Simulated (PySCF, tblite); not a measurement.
**C₇H₁₄AsB: geometry, infrared bands and NMR shifts**

Aim: predict the infrared bands and NMR shifts of C₇H₁₄AsB (`C#C[BH2-][AsH2+]CCC(=C)C`).

Computed with tblite 0.8.0 and PySCF 2.14.0, with density-fitted response routines of our own, on a single molecule in the gas phase. Atoms are numbered from 0 throughout.

### 1 Starting geometry

23 atoms, charge 0, multiplicity 1; geometry from: force field or distance geometry start.

Bonds of the start (Å): C0–C1 1.20, C1–B2 1.55, B2–As3 2.07, As3–C4 1.97, C4–C5 1.54, C5–C6 1.51, C6–C7 1.34, C6–C8 1.51, C0–H9 1.05, B2–H10 1.19, B2–H11 1.18, As3–H12 1.57, As3–H13 1.56, C4–H14 1.12, C4–H15 1.11, C5–H16 1.11, C5–H17 1.11, C7–H18 1.08, C7–H19 1.09, C8–H20 1.12, C8–H21 1.11, C8–H22 1.10.

### 2 Relaxing the molecule with GFN2-xTB

The job: settings as JSON, then the geometry in Å.

```
{"job": {"kind": "relax", "xc": "GFN2-xTB", "basis": "xTB"}, "charge": 0, "multiplicity": 1}
C      4.157500     1.070700     0.459300
C      3.595200     0.014400     0.591600
B      2.903000    -1.354600     0.784600
As     1.400400    -1.531200    -0.621200
C      0.126000    -0.278600     0.219000
C     -1.147700    -0.191400    -0.635500
C     -2.143400     0.757300    -0.013100
C     -1.944600     2.084600    -0.070400
C     -3.369000     0.216300     0.675500
H      4.626100     2.006600     0.340300
H      2.426700    -1.418500     1.874500
H      3.680200    -2.232900     0.635300
H      0.669300    -2.909000    -0.416400
H      1.808000    -0.792000    -1.928300
H      0.607000     0.729600     0.284400
H     -0.124000    -0.632900     1.246200
H     -0.889300     0.160200    -1.655300
H     -1.581200    -1.213300    -0.727300
H     -1.077300     2.494900    -0.564300
H     -2.661100     2.770200     0.371300
H     -4.286700     0.594300     0.158500
H     -3.395700     0.564800     1.732000
H     -3.384100    -0.882500     0.682200
```

Command:

```
OMP_NUM_THREADS=1 python probes_run.py task.json out
```

One launch serves the whole session: the jobs run in the order shown.

**Question.** This job is followed by: GFN2-xTB harmonic vibrations, gas phase; GIAO PBE0/pcSseg-1 NMR shielding, non-relativistic, gas phase. Predict these results of the whole session: strongest single infrared mode (GFN2-xTB); zero-point energy (GFN2-xTB); ¹³C shifts against TMS (PBE0/pcSseg-1); ¹H shifts against TMS (PBE0/pcSseg-1, means over atoms taken as alike); ¹¹B shifts against BF3·OEt2 (PBE0/pcSseg-1); ⁷⁵As shifts against AsH3 (PBE0/pcSseg-1).

As calculated:

| quantity | value |
| --- | --- |
| strongest single infrared mode (GFN2-xTB) | 1869 cm⁻¹, 768 km/mol |
| zero-point energy (GFN2-xTB) | 112.0 kcal/mol |
| ¹³C shifts against TMS (PBE0/pcSseg-1) | 154.3, 120.2, 98.0, 96.5, 43.1, 25.1, 23.1 ppm |
| ¹H shifts against TMS (PBE0/pcSseg-1, means over atoms taken as alike) | 5.31, 5.20, 4.18, 2.49, 2.20, 2.12, 1.92, 1.86 ppm |
| ¹¹B shifts against BF3·OEt2 (PBE0/pcSseg-1) | -33.9 ppm |
| ⁷⁵As shifts against AsH3 (PBE0/pcSseg-1) | 497 ppm |

**Reading.** Over 171 steps the energy fell by 1.103 eV; of the close pairs, As3–H13 changed most, 1.556 to 1.488 Å. All 63 modes are real, so the xTB geometry is a minimum. The strongest single mode, at 1869 cm⁻¹, moves mainly H12. Unscaled tight-binding wavenumbers are off by several per cent, some by more. Its intensities can rank the bands wrongly. The most deshielded carbon is C6 (fully substituted alkene carbon), at 154.3 ppm: an sp2 carbon of a C=C bond. At PBE0/pcSseg-1: The largest span, 363 ppm, is at As3, where the paramagnetic term is -1389 ppm. Spin-orbit coupling is left out, which matters for shieldings and couplings at and beside the heavy atoms.

Wall time with 23 atoms in the input: PBE0/pcSseg-1 NMR shielding in PySCF, 65 s, on one thread of Arm Neoverse V2. The hosts were shared with other jobs, which can slow a run.
